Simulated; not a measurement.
# C₂HBO with the probe Na+: a probe moved round a molecule

How does the energy of C₂HBO (SMILES B=C=C=O) with the probe Na+ change over two coordinates at once? A grid of runs gives the map.

Computed with an electronic-structure code. Level: RKS PBE0-D4/def2-TZVP.

## Step 1: The system as given

SMILES `B=C=C=O`, 5 atoms, charge 0, spin multiplicity 1.

Atoms are counted from 1 here; the program's logs count them from 0.

Bond lengths: B1–C2 1.363 Å, B1–H5 1.190 Å, C2–C3 1.301 Å, C3–O4 1.176 Å. Angles: C2–B1–H5 179.8°, B1–C2–C3 179.8°, C2–C3–O4 180.0°.

As a file:

```mol
C2HBO
  3D, bonds by distance, orders not assigned

  5  4  0  0  0  0  0  0  0  0999 V2000
   -0.7325    1.0407   -0.4046 B   0  0
    0.0141   -0.0214    0.0104 C   0  0
    0.7277   -1.0365    0.4030 C   0  0
    1.3722   -1.9538    0.7573 O   0  0
   -1.3814    1.9710   -0.7661 H   0  0
  1  2  8  0
  1  5  8  0
  2  3  8  0
  3  4  8  0
M  END
```

This geometry comes from a loose relaxation at PBE in a small basis, which is not shown.

## Step 2: Geometry optimisation

File input.yaml:

```yaml
crystal:
  periodic: [false, false, false]
  atoms:
    - { symbol: B, position_ang: [-0.732511, 1.040745, -0.404589] }
    - { symbol: C, position_ang: [0.014058, -0.021414, 0.010358] }
    - { symbol: C, position_ang: [0.727655, -1.036519, 0.402978] }
    - { symbol: O, position_ang: [1.372167, -1.953849, 0.757339] }
    - { symbol: H, position_ang: [-1.38137, 1.971036, -0.766087] }
basis:
  gaussian: { orbitals: def2-TZVP }
hamiltonian:
  xc: pbe0
  dispersion: d4
output:
  forces: true
relax:
  f_tol: 0.003
  max_steps: 120
```

The run is started by

```sh
> dft run input.yaml --threads 1 --pin off --max-ram 2560MiB --backend cpu --events-out ev --progress --plain --runs-dir out
```

The log of the run, cut to the lines that bear on the results:

```text
Warning: RAYON_NUM_THREADS=1 ignored (pool sized by the plan → 1); use --threads N
[...]
Functional definition: PBE0
[...]
724 factors; their error is unknown
[...]
mean field -4807.66501718 eV, -176.6784306290 hartree, gradient 5.8e-5 eV, S^2 0.000000; 0 other end points of the search recorded, 0 dependent functions left out
[...]
reference -4807.66504312 eV, -176.6784315822 hartree; 13, 13 occupied and 117, 117 virtual orbitals, 724 factors
relax step   1: F+E_penalty+E_count = -4807.72739490 eV  Δ(F+E_penalty+E_count) = +0.000e0 eV  max|allowed force component| = 1.591e0 eV/Å  Δτ_max = 0.0000 Å  (27 SCF iters, accepted)
[...]
relax step   3: F+E_penalty+E_count = -4807.77904691 eV  Δ(F+E_penalty+E_count) = -1.045e-3 eV  max|allowed force component| = 1.387e-2 eV/Å  Δτ_max = 0.0070 Å  (33 SCF iters, accepted)
[...]
relax step   4: F+E_penalty+E_count = -4807.77905050 eV  Δ(F+E_penalty+E_count) = -3.594e-6 eV  max|allowed force component| = 2.473e-3 eV/Å  Δτ_max = 0.0003 Å  (33 SCF iters, accepted)
724 factors; their error is unknown
mean field -4807.71616864 eV, -176.6803104106 hartree, gradient 2.3e-5 eV, S^2 0.000000; 1 other end points of the search recorded, 0 dependent functions left out
[...]
reference -4807.71619447 eV, -176.6803113595 hartree; 13, 13 occupied and 117, 117 virtual orbitals, 724 factors
Total energy: -4807.77907632 eV, -176.6826222252 hartree
Atom 0 at    -0.720442     1.025515    -0.398425 Å, force     0.002473     0.002418     0.002417 eV/Å
Atom 1 at     0.013498    -0.020229     0.009397 Å, force    -0.001242    -0.000211    -0.002416 eV/Å
Atom 2 at     0.717155    -1.021913     0.397034 Å, force     0.000561    -0.000978     0.000306 eV/Å
Atom 3 at     1.350457    -1.923314     0.745885 Å, force    -0.000200     0.000022     0.000521 eV/Å
Atom 4 at    -1.360669     1.939940    -0.753893 Å, force    -0.001591    -0.001251    -0.000828 eV/Å
Dipole moment:    -0.233475     0.332517    -0.129574 e Å
```

Wall time 10 s (1 thread of Intel Xeon 6975P-C (Granite Rapids), shared host); peak memory 0.2 GiB.

The steps of the relaxation:

| step | energy from step 1 (eV) | largest force component (eV/Å) |
| --- | --- | --- |
| 1 | 0.0000 | 1.5911 |
| 2 | -0.0506 | 0.1653 |
| 3 | -0.0517 | 0.0139 |
| 4 | -0.0517 | 0.0025 |

Distances of close pairs at the start and the end, largest changes first:

| bond | before (Å) | after (Å) | change (Å) |
| --- | --- | --- | --- |
| B1–C2 | 1.363 | 1.341 | -0.022 |
| C3–O4 | 1.176 | 1.156 | -0.020 |
| B1–H5 | 1.190 | 1.172 | -0.019 |
| C2–C3 | 1.301 | 1.284 | -0.017 |

## Step 3: Setting up the map

The probe is moved over the plane through the molecule's long axis and the normal of its main plane (x and y are the axes of that plane, centred on the molecule).

First coordinate, x of the probe's Na atom: 17 values from −6.80 Å. Second coordinate, z of the probe's Na atom: 9 values from −3.40 Å.

Nothing else is relaxed (molecule and probe rigid). Energies count from molecule and probe far apart, each relaxed in its own basis (no counterpoise correction). Points are written as (first, second).

The probe Na+ moves over a plane: the plane through the molecule's long axis and the normal of its main plane. The molecule is turned into the frame of its main axes, as the inputs below show.

Of the runs on the grid, 2 are shown in the steps below; the others differ only in the two coordinates.

## Step 4: The run at (−4.25 Å, 0.00 Å)

File input.yaml:

```yaml
crystal:
  periodic: [false, false, false]
  atoms:
    - { symbol: B, position_ang: [1.936737, -0.000884, 0.0] }
    - { symbol: C, position_ang: [0.595632, 0.001244, 1.2e-05] }
    - { symbol: C, position_ang: [-0.68841, 0.000265, -2.6e-05] }
    - { symbol: O, position_ang: [-1.843959, -0.000626, 1.4e-05] }
    - { symbol: H, position_ang: [3.108239, -0.002182, 0.001388] }
    - { symbol: Na, position_ang: [-4.25, 0.0, 0.0] }
total_charge: 1
basis:
  gaussian: { orbitals: def2-TZVP }
hamiltonian:
  xc: pbe0
  dispersion: d4
output:
  forces: true
```

The run is started by

```sh
> dft run input.yaml --threads 1 --pin off --max-ram 2560MiB --backend cpu --events-out ev --progress --plain --runs-dir out
```

The log of the run, cut to the lines that bear on the results:

```text
Warning: RAYON_NUM_THREADS=1 ignored (pool sized by the plan → 1); use --threads N
[...]
[... 1 set-up line as earlier in the session ...]
[...]
1010 factors; their error is unknown
[...]
mean field -9216.27793107 eV, -338.6919669491 hartree, gradient 4.3e-5 eV, S^2 0.000000; 0 other end points of the search recorded, 0 dependent functions left out
[...]
reference -9216.27797104 eV, -338.6919684180 hartree; 18, 18 occupied and 144, 144 virtual orbitals, 1010 factors
Total energy: -9216.36144013 eV, -338.6950358505 hartree
Atom 0 at     1.936737    -0.000884     0.000000 Å, force     0.823596     0.000833     0.004034 eV/Å
Atom 1 at     0.595632     0.001244     0.000012 Å, force    -2.205545    -0.001732    -0.001731 eV/Å
Atom 2 at    -0.688410     0.000265    -0.000026 Å, force     3.279606     0.002069    -0.000090 eV/Å
Atom 3 at    -1.843959    -0.000626     0.000014 Å, force    -2.251002    -0.000452     0.000016 eV/Å
Atom 4 at     3.108239    -0.002182     0.001388 Å, force    -0.033625    -0.000565    -0.002240 eV/Å
Atom 5 at    -4.250000     0.000000     0.000000 Å, force     0.386969    -0.000152     0.000010 eV/Å
Dipole moment:    -1.773552    -0.000492    -0.000114 e Å
```

Run time: 3.4 s. Hardware: 1 thread of Intel Xeon 6975P-C (Granite Rapids), shared host; peak memory 0.31 GiB.

On the map this point reads −82 kJ/mol.

## Step 5: The run at (2.55 Å, 2.55 Å)

Edit input.yaml of step 4 so:

```diff
@@ -8,3 +8,3 @@
     - { symbol: H, position_ang: [3.108239, -0.002182, 0.001388] }
-    - { symbol: Na, position_ang: [-4.25, 0.0, 0.0] }
+    - { symbol: Na, position_ang: [2.55, 0.0, 2.55] }
 total_charge: 1
```

The run is started by

```sh
> dft run input.yaml --threads 1 --pin off --max-ram 2560MiB --backend cpu --events-out ev --progress --plain --runs-dir out
```

The log of the run, cut to the lines that bear on the results:

```text
Warning: RAYON_NUM_THREADS=1 ignored (pool sized by the plan → 1); use --threads N
[...]
[... 1 set-up line as earlier in the session ...]
[...]
1010 factors; their error is unknown
[...]
mean field -9215.60585453 eV, -338.6672685919 hartree, gradient 1.2e-5 eV, S^2 0.000000; 0 other end points of the search recorded, 0 dependent functions left out
[...]
reference -9215.60589201 eV, -338.6672699693 hartree; 18, 18 occupied and 144, 144 virtual orbitals, 1010 factors
Total energy: -9215.68587680 eV, -338.6702093560 hartree
Atom 0 at     1.936737    -0.000884     0.000000 Å, force    -0.701736     0.002131    -0.750930 eV/Å
Atom 1 at     0.595632     0.001244     0.000012 Å, force     1.689556    -0.002167     0.495514 eV/Å
Atom 2 at    -0.688410     0.000265    -0.000026 Å, force    -2.408123    -0.001407    -0.053907 eV/Å
Atom 3 at    -1.843959    -0.000626     0.000014 Å, force     1.349047     0.001460     0.004580 eV/Å
Atom 4 at     3.108239    -0.002182     0.001388 Å, force     0.192021    -0.000443     0.082173 eV/Å
Atom 5 at     2.550000     0.000000     2.550000 Å, force    -0.120765     0.000425     0.222569 eV/Å
Dipole moment:     1.768411    -0.000427     1.435894 e Å
```

It took 3.8 s on 1 thread of Intel Xeon 6975P-C (Granite Rapids), shared host; peak memory 0.31 GiB.

Energy on the map's scale: −16 kJ/mol.

## Step 6: Energy over the grid

109 points were computed, and 44 have no value (skipped by design, atoms too close, or no result). Energies in kJ/mol, from molecule and probe far apart, each relaxed in its own basis (no counterpoise correction); the table lists every other line.

| z of the probe's Na atom (Å) ↓, x of the probe's Na atom (Å) → | −6.80 | −5.10 | −3.40 | −1.70 | 0.00 | 1.70 | 3.40 | 5.10 | 6.80 |
| --- | --- | --- | --- | --- | --- | --- | --- | --- | --- |
| 3.40 | −11 | −18 | −29 | −31 | −35 | −28 | −7 | 5 | 7 |
| 2.55 | −14 | −26 | −51 | −46 | −43 | −29 | −10 | 4 | 8 |
| 1.70 | −16 | −36 | −75 | – | – | – | 57 | 3 | 9 |
| 0.85 | −18 | −45 | – | – | – | – | – | 10 | 10 |
| 0.00 | −19 | −48 | – | – | – | – | – | 15 | 10 |
| −0.85 | −18 | −45 | – | – | – | – | – | 10 | 10 |
| −1.70 | −16 | −36 | −75 | – | – | – | 56 | 3 | 9 |
| −2.55 | −14 | −26 | −51 | −46 | −43 | −29 | −10 | 4 | 8 |
| −3.40 | −11 | −18 | −29 | −31 | −35 | −28 | −7 | 5 | 7 |

On the same grid, charge on the probe (e):

```
z of the probe's Na atom (Å) ↓, x of the probe's Na atom (Å) →  −6.80  −5.10  −3.40  −1.70   0.00   1.70   3.40   5.10   6.80
                                                          3.40  0.999  0.996  0.986  0.967  0.924  0.913  0.957  0.993  0.999
                                                          2.55  0.999  0.993  0.957  0.898  0.804  0.824  0.866  0.976  0.998
                                                          1.70  0.998  0.987  0.930      –      –      –  0.928  0.937  0.997
                                                          0.85  0.998  0.981      –      –      –      –      –  0.914  0.995
                                                          0.00  0.998  0.978      –      –      –      –      –  0.952  0.995
                                                         −0.85  0.998  0.981      –      –      –      –      –  0.913  0.995
                                                         −1.70  0.998  0.987  0.930      –      –      –  0.928  0.937  0.997
                                                         −2.55  0.999  0.993  0.957  0.898  0.804  0.824  0.866  0.976  0.998
                                                         −3.40  0.999  0.996  0.986  0.967  0.924  0.913  0.957  0.993  0.999
```

## Step 7: Results

```
                                            quantity                                                                                 value
                                        lowest point                                 (−4.25 Å, 0.00 Å) [nearest 1 O at 2.41 Å], −82 kJ/mol
highest computed point (blank points may lie higher)                                         (3.40 Å, 1.70 Å), 138 kJ/mol above the lowest
                             charge on the probe (e)  0.800 at (0.85 Å, −2.55 Å) to 0.999 at (−6.80 Å, −3.40 Å); 0.950 at the lowest point
                             time for the whole task                                                        7 min on 1 thread, shared host
```

What this shows: The lowest computed point is at (−4.25 Å, 0.00 Å) [nearest 1 O at 2.41 Å], −82 kJ/mol from molecule and probe far apart, each relaxed in its own basis (no counterpoise correction). The grid is coarse, so the lowest point of the scanned range may lie between grid points; coordinates that were held can hide deeper minima. The highest computed point, (3.40 Å, 1.70 Å) [nearest 1 H at 1.72 Å], lies 138 kJ/mol above the lowest. Between some neighbouring points the energy changes steeply, from close contacts of the rigid frames or a change of state; the map doesn't tell which. No counterpoise correction was made, so wells between separate parts tend to come out somewhat too deep.
